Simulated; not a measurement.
**Monolayer Mn2CS2 (M2XT2-fcc type, a generated structure): relaxation and tunnelling images**

Aim: relax monolayer Mn2CS2 (M2XT2-fcc type, a generated structure), then simulate its STM images at several biases.

Method: DFT PBE+D3(BJ), scalar-relativistic, plane waves, PAW.

## 1. Starting point

The structure is trigonal, space group P-3m1 (No. 164). The conventional cell has a = 2.856 Å, b = 2.856 Å, c = 22.592 Å, α = 90.00°, β = 90.00°, γ = 120.00°. Around Mn (site symmetry 3m) lie 3 C at 2.01 Å and 3 S at 2.33 Å. C (site symmetry -3m) has 6 Mn at 2.01 Å as nearest neighbours. Around S (site symmetry 3m) lie 3 Mn at 2.33 Å.

Structure file:

```
Mn C S
1.0
     2.85562    0.00000    0.00000
    -1.42781    2.47304    0.00000
     0.00000    0.00000   22.59243
Mn C S
2 1 2
Direct
  0.33333 0.66667 0.55097
  0.66667 0.33333 0.44903
  0.00000 0.00000 0.50000
  0.66667 0.33333 0.62377
  0.33333 0.66667 0.37623
```

Free-standing sheet.

## 2. Relaxing the sheet and its cell in the plane

The input, input.yaml:

```yaml
crystal:
  lattice:
    - [2.85562, 0.0, 0.0]
    - [-1.42781, 2.47303946, 0.0]
    - [0.0, 0.0, 22.5924334064]
  atoms:
    - { symbol: Mn, position: [0.33333333, 0.66666667, 0.5509680138], spin: 4.0 }
    - { symbol: Mn, position: [0.66666667, 0.33333333, 0.4490319862], spin: 4.0 }
    - { symbol: C, position: [0.0, 0.0, 0.5] }
    - { symbol: S, position: [0.66666667, 0.33333333, 0.6237678409] }
    - { symbol: S, position: [0.33333333, 0.66666667, 0.3762321591] }
basis:
  ecutwfc: 420
  fft_grid_basis: typed
kpoints:
  mp_grid: { grid: [15, 15, 1] }
hamiltonian:
  xc: pbe
  dispersion: d3bj
scf:
  occupations: { method: gaussian, width: 0.05 }
output:
  forces: true
  eigenvalues: true
  populations: true
  stress: true
efield:
  axis: 3
  dipole_correction: true
  ramp_width: 0.04
magnetization:
  spin_polarized: true
relax:
  adjacent_minimum: "off"
  f_tol: 0.02
  max_steps: 60
  cell: { fix: [c, alpha, beta], stress_tol: 0.05 }
```

Command:

```console
dft run input.yaml --threads 1 --pin off --max-ram 2211MiB --backend cpu --events-out ev --progress --plain --runs-dir out
```

Output:

```text
Warning: RAYON_NUM_THREADS=1 ignored (pool sized by the plan → 1); use --threads N
Engine: dft, x86_64-unknown-linux-gnu
Pseudopotentials: kind: paw
Pseudopotential: Mn, paw, valence charge 15, recommended cutoff 420 eV (normal), Mn.paw
Pseudopotential: C, paw, valence charge 4, recommended cutoff 420 eV (normal), C.paw
Pseudopotential: S, paw, valence charge 6, recommended cutoff 420 eV (normal), S.paw
Functional definition: PBE
  parameter kappa = 0.804
  parameter beta = 0.06672455060314922
  exchange = pbe_x(kappa = kappa, mu = beta*pi^2/3)
  correlation = pbe_c(beta = beta)
Crystal: 5 atoms, lattice volume = 159.549 Å³
Basis set: ecut = 420 eV, 3147 PW (Γ), exchange–correlation on 40×40×320 points (8 copies of the dense FFT grid, shifted against one another)
Bands: 33, of which v1, the nominal top of the filled ones, is band 23 counted from 1 (22 counted from 0)
Symmetry: 6 space group operations
k-points: 27 of 225 (time reversal used)
Non-local potential: Mn, projectors of the file, l = 0: 3, l = 1: 2, l = 2: 3, l = 3: 1
Non-local potential: C, projectors of the file, l = 0: 2, l = 1: 2, l = 2: 1
Non-local potential: S, projectors of the file, l = 0: 2, l = 1: 2, l = 2: 2
PAW form: soft (Blöchl's): semilocal exchange-correlation on the pseudo side does not see the compensation charge
PAW one-centre angular grid: Mn, 590 points (default); XC on 64 Gauss nodes
PAW one-centre angular grid: C, 110 points (default); XC on 64 Gauss nodes
PAW one-centre angular grid: S, 110 points (default); XC on 64 Gauss nodes
Initial density: superposition of atomic densities (neutral atoms: chi_scale 0, normalization atom)
Starting moments: Σ|m| = 8 μB on 2 of 5 sites
Initial wavefunctions: pseudopotential atomic-orbital guess
Functional: x = pbe(κ = 0.804, μ = 0.2195149727645171), c = pbe(β = 0.06672455060314922)
SCF iter   1: F=—  HF=-9855.606469 eV  |F-HF|=—  |Δ(HF+E_count)|=         —  Δρ=6.26e-2 (↑6.26e-2 ↓3.70e-2)  dr2=1.78e1  dr2_m=1.52e0  M=5.464 μB ∫|m|=6.605 μB  β_m=0.95  ethr=3.10e-3  p=0.000 e·Å  D=8.33e-14 V/Å  ΔV_dip=-0.00 eV  dr2_dipole=4.38e-7  V_vac-E_F(+/−)=6.96/6.96 eV  ⟨swp⟩=14.6  Hψ=12410  notcnv=0
Mixer restart at iter 1: flushing history
efield: sawtooth ramp at fractional position 0.9800 (placed from the atoms, in the widest stretch of the axis that holds none; the zero of the levels goes with the place), width 0.0400; the density the first Hamiltonian is built on has a dipole p = 0.000 e·Å; the dipole correction subtracts the counter field D = 8.33e-14 V/Å, which shifts the + side's vacuum level by -0.00 eV against the − side's; the planar-averaged density in the ramp window peaks in size at 7.7e-8 e/Å³
preconditioner: auto → LDOS  [metal: Δε(μ)=0.035 eV  Ē_g=10.097 eV  σ=0.050 eV  W_gap=0.37  n_scr=14 (ndim 8)  ℏωp=16.1 eV  f_vac=0.597  D(μ)=1.94/eV (n_scr^D=10)]
spin=Collinear: LDOS preconditioning applied to the charge; magnetization (m = ρ↑ − ρ↓) channel mixes plain (no charge-response kernel on spin).
SCF iter   2: F=—  HF=-9853.467173 eV  |F-HF|=—  |Δ(HF+E_count)|=    2.14e0  Δρ=2.31e-2 (↑2.31e-2 ↓2.22e-2)  dr2=5.22e0  dr2_m=2.75e-2  M=5.165 μB ∫|m|=6.429 μB  β_m=0.78  ethr=3.10e-3  p=-0.000 e·Å  D=-3.87e-5 V/Å  ΔV_dip=0.00 eV  dr2_dipole=1.80e-8  V_vac-E_F(+/−)=5.81/5.81 eV  ⟨swp⟩=3.3  Hψ=3685  notcnv=0  defer=157  κ⁻¹=1.0e0(r=1)
SCF iter   3: F=—  HF=-9853.533448 eV  |F-HF|=—  |Δ(HF+E_count)|=   6.63e-2  Δρ=6.39e-3 (↑6.36e-3 ↓6.39e-3)  dr2=2.21e-1  dr2_m=1.88e-2  M=4.799 μB ∫|m|=6.046 μB  β_m=1.00  ethr=3.10e-3  p=-0.000 e·Å  D=-5.92e-5 V/Å  ΔV_dip=0.00 eV  dr2_dipole=1.27e-7  V_vac-E_F(+/−)=4.94/4.93 eV  ⟨swp⟩=3.0  Hψ=3176  notcnv=0  defer=170  κ⁻¹=5.4e-2(r=2)
SCF iter   4: F=—  HF=-9854.381649 eV  |F-HF|=—  |Δ(HF+E_count)|=         —  Δρ=2.66e-2 (↑2.66e-2 ↓1.57e-2)  dr2=3.80e-1  dr2_m=6.45e-1  M=4.096 μB ∫|m|=4.802 μB  β_m=1.00  ethr=4.81e-4  p=-0.000 e·Å  D=-2.83e-5 V/Å  ΔV_dip=0.00 eV  dr2_dipole=3.10e-8  V_vac-E_F(+/−)=4.44/4.44 eV  ⟨swp⟩=3.2  Hψ=3182  notcnv=0  defer=176  κ⁻¹=5.4e-2(r=2)
SCF iter   5: F=—  HF=-9854.595774 eV  |F-HF|=—  |Δ(HF+E_count)|=   2.14e-1  Δρ=5.58e-3 (↑4.73e-3 ↓5.58e-3)  dr2=2.78e-1  dr2_m=1.29e-2  M=4.116 μB ∫|m|=4.797 μB  β_m=1.00  ethr=1.09e-4  p=-0.000 e·Å  D=-4.99e-5 V/Å  ΔV_dip=0.00 eV  dr2_dipole=3.22e-7  V_vac-E_F(+/−)=4.81/4.81 eV  ⟨swp⟩=3.5  Hψ=4395  notcnv=0  defer=180  κ⁻¹=5.4e-2(r=2)
SCF iter   6: F=—  HF=-9854.555422 eV  |F-HF|=—  |Δ(HF+E_count)|=   4.04e-2  Δρ=4.15e-3 (↑3.05e-3 ↓4.15e-3)  dr2=1.15e-1  dr2_m=7.84e-3  M=4.111 μB ∫|m|=4.785 μB  β_m=1.00  ethr=1.09e-4  p=-0.000 e·Å  D=-3.71e-5 V/Å  ΔV_dip=0.00 eV  dr2_dipole=1.48e-7  V_vac-E_F(+/−)=4.83/4.82 eV  ⟨swp⟩=2.5  Hψ=3090  notcnv=0  defer=188  κ⁻¹=1.5e-3(r=3)
SCF iter   7: F=—  HF=-9854.510983 eV  |F-HF|=—  |Δ(HF+E_count)|=   4.44e-2  Δρ=3.17e-3 (↑2.13e-3 ↓3.17e-3)  dr2=4.54e-2  dr2_m=5.18e-3  M=4.086 μB ∫|m|=4.749 μB  β_m=1.00  ethr=1.09e-4  p=-0.000 e·Å  D=-2.34e-5 V/Å  ΔV_dip=0.00 eV  dr2_dipole=5.01e-8  V_vac-E_F(+/−)=4.86/4.85 eV  ⟨swp⟩=2.1  Hψ=2746  notcnv=0  defer=188  κ⁻¹=5.8e-5(r=4)
SCF iter   8: F=—  HF=-9854.530254 eV  |F-HF|=—  |Δ(HF+E_count)|=   1.93e-2  Δρ=2.07e-3 (↑1.56e-3 ↓2.07e-3)  dr2=2.33e-2  dr2_m=1.83e-3  M=4.063 μB ∫|m|=4.715 μB  β_m=1.00  ethr=9.87e-5  p=-0.000 e·Å  D=-1.34e-5 V/Å  ΔV_dip=0.00 eV  dr2_dipole=1.50e-8  V_vac-E_F(+/−)=4.89/4.89 eV  ⟨swp⟩=2.0  Hψ=2159  notcnv=0  defer=188  κ⁻¹=1.9e-5(r=5)
SCF iter   9: F=—  HF=-9854.578132 eV  |F-HF|=—  |Δ(HF+E_count)|=   4.79e-2  Δρ=9.11e-4 (↑9.11e-4 ↓8.93e-4)  dr2=6.37e-3  dr2_m=1.62e-4  M=4.049 μB ∫|m|=4.685 μB  β_m=1.00  ethr=5.07e-5  p=-0.000 e·Å  D=-3.23e-6 V/Å  ΔV_dip=0.00 eV  dr2_dipole=5.14e-10  V_vac-E_F(+/−)=4.95/4.95 eV  ⟨swp⟩=2.1  Hψ=2724  notcnv=0  defer=188  κ⁻¹=9.7e-6(r=6)
SCF iter  10: F=—  HF=-9854.617436 eV  |F-HF|=—  |Δ(HF+E_count)|=   3.93e-2  Δρ=3.34e-4 (↑3.34e-4 ↓2.63e-4)  dr2=7.11e-4  dr2_m=8.12e-6  M=4.055 μB ∫|m|=4.683 μB  β_m=1.00  ethr=1.39e-5  p=0.000 e·Å  D=1.37e-6 V/Å  ΔV_dip=-0.00 eV  dr2_dipole=8.03e-11  V_vac-E_F(+/−)=5.01/5.01 eV  ⟨swp⟩=2.7  Hψ=3537  notcnv=0  defer=188  κ⁻¹=8.3e-6(r=7)
SCF iter  11: F=—  HF=-9854.621348 eV  |F-HF|=—  |Δ(HF+E_count)|=   3.91e-3  Δρ=1.24e-4 (↑1.24e-4 ↓1.09e-4)  dr2=3.80e-5  dr2_m=1.04e-6  M=4.055 μB ∫|m|=4.679 μB  β_m=1.00  ethr=1.55e-6  p=0.000 e·Å  D=2.84e-6 V/Å  ΔV_dip=-0.00 eV  dr2_dipole=4.09e-10  V_vac-E_F(+/−)=5.04/5.04 eV  ⟨swp⟩=2.3  Hψ=3236  notcnv=0  defer=188  κ⁻¹=9.8e-7(r=8)
SCF iter  12: F=—  HF=-9854.621384 eV  |F-HF|=—  |Δ(HF+E_count)|=   3.65e-5  Δρ=6.25e-5 (↑6.25e-5 ↓5.53e-5)  dr2=2.33e-5  dr2_m=4.97e-7  M=4.053 μB ∫|m|=4.675 μB  β_m=1.00  ethr=8.27e-8  p=0.000 e·Å  D=1.98e-6 V/Å  ΔV_dip=-0.00 eV  dr2_dipole=2.36e-10  V_vac-E_F(+/−)=5.04/5.04 eV  ⟨swp⟩=2.0  Hψ=2548  notcnv=0  defer=188  κ⁻¹=8.0e-7(r=8)
SCF iter  13: F=—  HF=-9854.621426 eV  |F-HF|=—  |Δ(HF+E_count)|=   4.19e-5  Δρ=3.14e-5 (↑3.14e-5 ↓2.20e-5)  dr2=2.15e-6  dr2_m=2.44e-7  M=4.053 μB ∫|m|=4.673 μB  β_m=1.00  ethr=5.06e-8  p=0.000 e·Å  D=4.77e-7 V/Å  ΔV_dip=-0.00 eV  dr2_dipole=9.75e-12  V_vac-E_F(+/−)=5.04/5.04 eV  ⟨swp⟩=2.1  Hψ=3031  notcnv=0  defer=188  κ⁻¹=9.9e-6(r=8)
SCF iter  14: F=—  HF=-9858.161318 eV  |F-HF|=—  |Δ(HF+E_count)|=         —  Δρ=1.18e-1 (↑1.18e-1 ↓1.14e-1)  dr2=4.18e-2  dr2_m=1.98e1  M=0.024 μB ∫|m|=3.697 μB  β_m=1.00  ethr=4.67e-9  p=0.000 e·Å  D=4.66e-8 V/Å  ΔV_dip=-0.00 eV  dr2_dipole=2.48e-4  V_vac-E_F(+/−)=5.01/5.01 eV  ⟨swp⟩=3.0  Hψ=3652  notcnv=0  defer=188
Mixer restart at iter 14: flushing history
SCF iter  15: F=—  HF=-9854.667712 eV  |F-HF|=—  |Δ(HF+E_count)|=    3.49e0  Δρ=1.79e-2 (↑5.15e-3 ↓1.79e-2)  dr2=2.98e-1  dr2_m=1.75e-1  M=0.009 μB ∫|m|=3.952 μB  β_m=0.30  ethr=1.09e-4  p=0.012 e·Å  D=1.39e-2 V/Å  ΔV_dip=-0.31 eV  dr2_dipole=1.63e-2  V_vac-E_F(+/−)=4.63/4.95 eV  ⟨swp⟩=4.9  Hψ=5169  notcnv=0  defer=188
SCF iter  16: F=—  HF=-9854.582632 eV  |F-HF|=—  |Δ(HF+E_count)|=   8.51e-2  Δρ=6.91e-3 (↑6.86e-3 ↓6.91e-3)  dr2=9.86e-2  dr2_m=6.74e-2  M=0.006 μB ∫|m|=3.935 μB  β_m=0.30  ethr=1.09e-4  p=-0.016 e·Å  D=-1.83e-2 V/Å  ΔV_dip=0.41 eV  dr2_dipole=3.75e-2  V_vac-E_F(+/−)=5.01/4.60 eV  ⟨swp⟩=3.1  Hψ=4039  notcnv=0  defer=194  κ⁻¹=1.0e0(r=1)
SCF iter  17: F=—  HF=-9854.581177 eV  |F-HF|=—  |Δ(HF+E_count)|=   1.46e-3  Δρ=6.34e-3 (↑5.44e-3 ↓6.34e-3)  dr2=2.88e-3  dr2_m=5.04e-2  M=0.004 μB ∫|m|=3.940 μB  β_m=0.30  ethr=1.09e-4  p=0.002 e·Å  D=2.63e-3 V/Å  ΔV_dip=-0.06 eV  dr2_dipole=4.71e-4  V_vac-E_F(+/−)=4.88/4.94 eV  ⟨swp⟩=2.1  Hψ=2489  notcnv=0  defer=194  κ⁻¹=8.7e-2(r=2)
SCF iter  18: F=—  HF=-9854.580178 eV  |F-HF|=—  |Δ(HF+E_count)|=   9.98e-4  Δρ=4.12e-3 (↑4.12e-3 ↓3.85e-3)  dr2=5.79e-4  dr2_m=2.32e-2  M=0.003 μB ∫|m|=3.962 μB  β_m=0.32  ethr=6.26e-6  p=0.000 e·Å  D=3.40e-4 V/Å  ΔV_dip=-0.01 eV  dr2_dipole=1.21e-5  V_vac-E_F(+/−)=4.90/4.90 eV  ⟨swp⟩=2.4  Hψ=3101  notcnv=0  defer=194  κ⁻¹=5.3e-3(r=3)
SCF iter  19: F=—  HF=-9854.580870 eV  |F-HF|=—  |Δ(HF+E_count)|=   6.92e-4  Δρ=7.86e-4 (↑7.86e-4 ↓3.80e-4)  dr2=6.70e-4  dr2_m=4.35e-4  M=0.000 μB ∫|m|=4.017 μB  β_m=0.30  ethr=1.26e-6  p=0.000 e·Å  D=1.15e-4 V/Å  ΔV_dip=-0.00 eV  dr2_dipole=4.70e-5  V_vac-E_F(+/−)=4.88/4.88 eV  ⟨swp⟩=3.0  Hψ=3969  notcnv=0  defer=194  κ⁻¹=2.6e-4(r=4)
SCF iter  20: F=—  HF=-9854.580791 eV  |F-HF|=—  |Δ(HF+E_count)|=         —  Δρ=1.85e-4 (↑1.35e-4 ↓1.85e-4)  dr2=3.55e-5  dr2_m=2.95e-5  M=-0.000 μB ∫|m|=4.026 μB  ethr=1.26e-6  p=-0.000 e·Å  D=-6.59e-5 V/Å  ΔV_dip=0.00 eV  dr2_dipole=4.58e-6  V_vac-E_F(+/−)=4.89/4.89 eV  ⟨swp⟩=2.2  Hψ=2618  notcnv=0  defer=192
Mixer restart at iter 20: flushing history
SCF iter  21: F=—  HF=-9854.621438 eV  |F-HF|=—  |Δ(HF+E_count)|=         —  Δρ=1.05e-5 (↑1.05e-5 ↓1.02e-5)  dr2=1.34e-6  dr2_m=1.63e-8  M=4.053 μB ∫|m|=4.672 μB  β_m=1.00  ethr=4.67e-9  p=0.000 e·Å  D=4.66e-8 V/Å  ΔV_dip=-0.00 eV  dr2_dipole=3.48e-11  V_vac-E_F(+/−)=5.04/5.04 eV  ⟨swp⟩=5.4  Hψ=5134  notcnv=0  defer=181
SCF iter  22: F=—  HF=-9854.621438 eV  |F-HF|=—  |Δ(HF+E_count)|=   5.00e-8  Δρ=6.83e-6 (↑6.83e-6 ↓3.11e-6)  dr2=3.32e-7  dr2_m=1.55e-8  M=4.053 μB ∫|m|=4.672 μB  β_m=1.00  ethr=2.90e-9  p=0.000 e·Å  D=9.36e-8 V/Å  ΔV_dip=-0.00 eV  dr2_dipole=9.96e-13  V_vac-E_F(+/−)=5.04/5.04 eV  ⟨swp⟩=1.0  Hψ=2215  notcnv=0  defer=182  κ⁻¹=1.0e0(r=1)
SCF iter  23: F=—  HF=-9854.621438 eV  |F-HF|=—  |Δ(HF+E_count)|=   1.61e-7  Δρ=3.09e-6 (↑3.09e-6 ↓2.29e-6)  dr2=6.03e-8  dr2_m=6.20e-9  M=4.053 μB ∫|m|=4.673 μB  β_m=1.00  ethr=7.21e-10  p=0.000 e·Å  D=1.63e-8 V/Å  ΔV_dip=-0.00 eV  dr2_dipole=1.27e-11  V_vac-E_F(+/−)=5.04/5.04 eV  ⟨swp⟩=1.6  Hψ=2103  notcnv=0  defer=182  κ⁻¹=3.2e-2(r=2)
SCF iter  24: F=-9854.621438 eV  HF=-9854.621438 eV  |F-HF|=1.31e-8  |Δ(HF+E_count)|=   5.58e-8  Δρ=4.26e-6 (↑4.26e-6 ↓1.21e-6)  dr2=4.95e-8  dr2_m=4.44e-9  M=4.053 μB ∫|m|=4.673 μB  ethr=1.31e-10  p=0.000 e·Å  D=2.00e-8 V/Å  ΔV_dip=-0.00 eV  dr2_dipole=5.90e-12  V_vac-E_F(+/−)=5.04/5.04 eV  ⟨swp⟩=12.2  Hψ=10427  notcnv=0
SCF 1 converged in 24 iterations: F = -9854.621438 eV  dr2 = 4.95e-8
relax step   1: F+E_penalty+E_count = -9854.62143792 eV  Δ(F+E_penalty+E_count) = +0.000e0 eV  max|allowed force component| = 8.455e-1 eV/Å  Δτ_max = 0.0000 Å  P = +1.281 GPa  Ω = 159.549 Å³  fix = [c, alpha, beta]  reactions: c -3.726 GPa  (24 SCF iters, dr2 threshold 1.00e-7 eV, accepted)
[... from here on, the SCF cycles and remarks between the steps are left out, and one step in 2 is shown ...]
relax step   2: F+E_penalty+E_count = -9854.98030830 eV  Δ(F+E_penalty+E_count) = -3.589e-1 eV  max|allowed force component| = 3.762e-1 eV/Å  Δτ_max = 0.1658 Å  P = -0.073 GPa  Ω = 172.402 Å³  energy of the carried Pulay correction = -3.464e-3 eV  fix = [c, alpha, beta]  reactions: c -1.418 GPa  (11 SCF iters, dr2 threshold 5.00e-7 eV, accepted)
relax step   4: F+E_penalty+E_count = -9855.02886271 eV  Δ(F+E_penalty+E_count) = -2.912e-3 eV  max|allowed force component| = 3.615e-2 eV/Å  Δτ_max = 0.0241 Å  P = -0.153 GPa  Ω = 178.120 Å³  energy of the carried Pulay correction = -4.921e-3 eV  fix = [c, alpha, beta]  reactions: c -0.211 GPa  (11 SCF iters, dr2 threshold 4.62e-7 eV, accepted)
relax step   6: F+E_penalty+E_count = -9855.26070217 eV  Δ(F+E_penalty+E_count) = -2.315e-1 eV  max|allowed force component| = 3.585e-1 eV/Å  Δτ_max = 0.0000 Å  P = +0.384 GPa  Ω = 178.116 Å³  fix = [c, alpha, beta]  reactions: c -0.585 GPa  stress off target by 8.68e-1 GPa on what of the cell is left free  SCF on the basis re-selected at this cell (its energy is not comparable with the rows above)  (20 SCF iters)
relax step   8: F+E_penalty+E_count = -9855.27824057 eV  Δ(F+E_penalty+E_count) = -9.410e-3 eV  max|allowed force component| = 1.311e-1 eV/Å  Δτ_max = 0.0623 Å  P = -0.350 GPa  Ω = 182.110 Å³  energy of the carried Pulay correction = -1.121e-3 eV  fix = [c, alpha, beta]  reactions: c -0.637 GPa  (12 SCF iters, dr2 threshold 5.00e-7 eV, accepted)
relax step  10: F+E_penalty+E_count = -9855.28283582 eV  Δ(F+E_penalty+E_count) = -1.265e-3 eV  max|allowed force component| = 1.987e-2 eV/Å  Δτ_max = 0.0000 Å  P = +0.006 GPa  Ω = 182.541 Å³  fix = [c, alpha, beta]  reactions: c +0.058 GPa  stress off target by 1.91e-2 GPa on what of the cell is left free  SCF on the basis re-selected at this cell (its energy is not comparable with the rows above)  (14 SCF iters)
[... 1 line left out ...]
SCF converged after 14 iterations
Stability not checked: this state was not tested for a lower state beside it, because the mixer in use, unlike msr1, does not test its closes by its own steps (another_mixer; see scf.mixing.algorithm and scf.lower_state_search)
Magnetization: 0.0000 μB (23.0000 up, 23.0000 down)
Absolute magnetization: 4.2039 μB (∫|ρ↑−ρ↓|, with the PAW one-centre terms)
Spin contamination: 1.8029 ħ² per cell (⟨S²⟩ above its minimum at these occupations)
Per-site moments (μB) at R_I (Å): [(1.7749531177075877, 0.8334204993450661), (-1.774951587379287, 0.8334204441367201), (-9.378931695755773e-7, 0.8334204441367201), (-0.017293958282369674, 0.9520989247039257), (0.01729365102483249, 0.9520970436873046)]
Free energy (F): -9855.282836 eV
Harris-Foulkes:  -9855.282836 eV  (|F-HF|=1.27e-11)
Internal energy: -9855.282836 eV  (E = F + TS)
E sigma→0 (E₀):  -9855.282836 eV
Fermi energy:    0.940587 eV
Dipole field:    D = 0.000001 V/Å  (p = 0.000001 e·Å, saw-weighted, corrected)
Work function:   Φ+ = 5.2430 eV   Φ− = 5.2430 eV
Levels:          The Fermi level and band energies are counted from a zero that moves with the ramp; work functions are not
--- Per-component energies (eV) ---
  E_band       = -1022.684770
  E_kinetic    = 916.771531
  E_local      = -56111.896231  (includes V_loc(G=0)·N_el)
  E_nonlocal   = 561.370091
  E_hartree    = 27373.300209
  E_xc         = -472.761637
  E_vxc        = -529.829172  (∫ρ·V_xc dr)
  E_paw        = -3895.090163  (= ΣΔE_a)
  E_vpaw       = -605.701521  (= ΣTr[D̂ρ^β])
  E_aug_tail   = -0.000009  (compensation charges beyond the density's cutoff)
  E_efield     = 0.000000  (sawtooth field / dipole correction)
  E_vefield    = 0.000000  (∫n·V_field dr)
  E_ewald      = 21774.299828
  E_disp       = -1.276455  (pairwise vdW)
  E_smearing   = -0.000000  (= −TS)
  E_closure    = -0.000000  (closes the sum)
  Σ components = -9855.282836   (vs F -9855.282836, Δ=0.00e0)
--- Forces (eV/Å), atoms counted from 1 ---
  atom   1  Mn     0.00000000     0.00000000    -0.01367368
  atom   2  Mn    -0.00000000    -0.00000000     0.01372795
  atom   3  C      0.00000000    -0.00000000     0.00002516
  atom   4  S      0.00000000     0.00000000     0.01978807
  atom   5  S     -0.00000000    -0.00000000    -0.01986813
  max |Σ_I F_I| component: 6.34e-7 eV/Å
--- Stress (GPa, compression-positive) ---
       -0.019142      -0.000000       0.000000
       -0.000000      -0.019142      -0.000000
        0.000000      -0.000000       0.057783
  P = ⅓ Tr σ = 0.0065 GPa (0.065 kbar)
--- Band table (eV; the first three rows and the last of 54) ---
[... 4 lines left out ...]
--- Relaxed structure (8 steps of the walk, 8 accepted, 2 SCFs on fresh bases) ---
  F+E_penalty+E_count = -9855.28283582 eV   max|allowed force component| = 1.987e-2 eV/Å   (the final SCF, on the basis selected at the relaxed cell)
  cell:  # Å, volume = 182.5411 Å³
    - [3.054453209343347, 0.0, 9.512348879633345e-128]
    - [-1.5272266046716736, 2.6452340739622464, -1.6881983063096828e-127]
    - [7.525760036560228e-127, -1.107752334947819e-126, 22.5924334064]
  atoms:
    - { symbol: Mn, position: [0.3333333333333333, 0.6666666666666666, 0.5436423967995271] }
    - { symbol: Mn, position: [0.6666666666666665, 0.3333333333333333, 0.45635748048979174] }
    - { symbol: C, position: [-9.144675143591155e-30, -1.828935028718231e-29, 0.49999993257511943] }
    - { symbol: S, position: [0.6666666666666665, 0.3333333333333333, 0.6095552995648871] }
    - { symbol: S, position: [0.3333333333333333, 0.6666666666666666, 0.3904448905706747] }
--- Löwdin populations: 5 sites ---
  site symbol       q [e]    m [muB]
     0     Mn     14.2948     1.9982
     1     Mn     14.2948    -1.9982
     2      C      4.7862    -0.0000
     3      S      6.1614     0.0005
     4      S      6.1614    -0.0005
  spilling = 0.006554 (of n_electrons = 46.000000)
```

It took 4.7 min on 1 thread of Intel Xeon 6975P-C (Granite Rapids), shared host; peak memory 0.79 GiB.

Step by step:

| step | E - E(step 1) (eV/cell) | largest force component (eV/Å) |
| --- | --- | --- |
| 1 | 0.0000 | 0.8455 |
| 2 | -0.3589 | 0.3762 |
| 3 | -0.4045 | 0.0860 |
| 4 | -0.4074 | 0.0361 |
| 5 | -0.4078 | 0.0065 |
| 6 | -0.6393 | 0.3585 |
| 7 | -0.6474 | 0.2568 |
| 8 | -0.6568 | 0.1311 |
| 9 | -0.6601 | 0.0200 |
| 10 | -0.6614 | 0.0199 |

Step 1 is the start. Steps 6, 10 each repeat the geometry before them on a plane-wave basis chosen anew, so the energy can jump there without any move.

From step 5 to 6 the energy changes by -0.23 eV where the forces at both ends account for -0.00 eV, so the electrons probably changed state on the way.

|  | before | after | change |
| --- | --- | --- | --- |
| a (Å) | 2.856 | 3.054 | +7.0 % |
| b (Å) | 2.856 | 3.054 | +7.0 % |
| γ (°) | 120.00 | 120.00 | -0.0 % |
| thickness between outer atoms (Å) | 5.592 | 4.950 | -11.5 % |

The cell repeats along c, and a dipole correction in the vacuum removes the field between the copies.

This gives gap on the mesh 0.42 eV (a mesh can miss band crossings, so it may be none).

## 3. The cell for the images

Clean surface before relaxation. Its planes from the bottom up:

```
plane  atoms per cell  height over the lowest (Å)
    1               S                        0.00
    2              Mn                        1.49
    3               C                        2.48
    4              Mn                        3.46
    5               S                        4.95
```

(Part 1 of 2 ends here.)
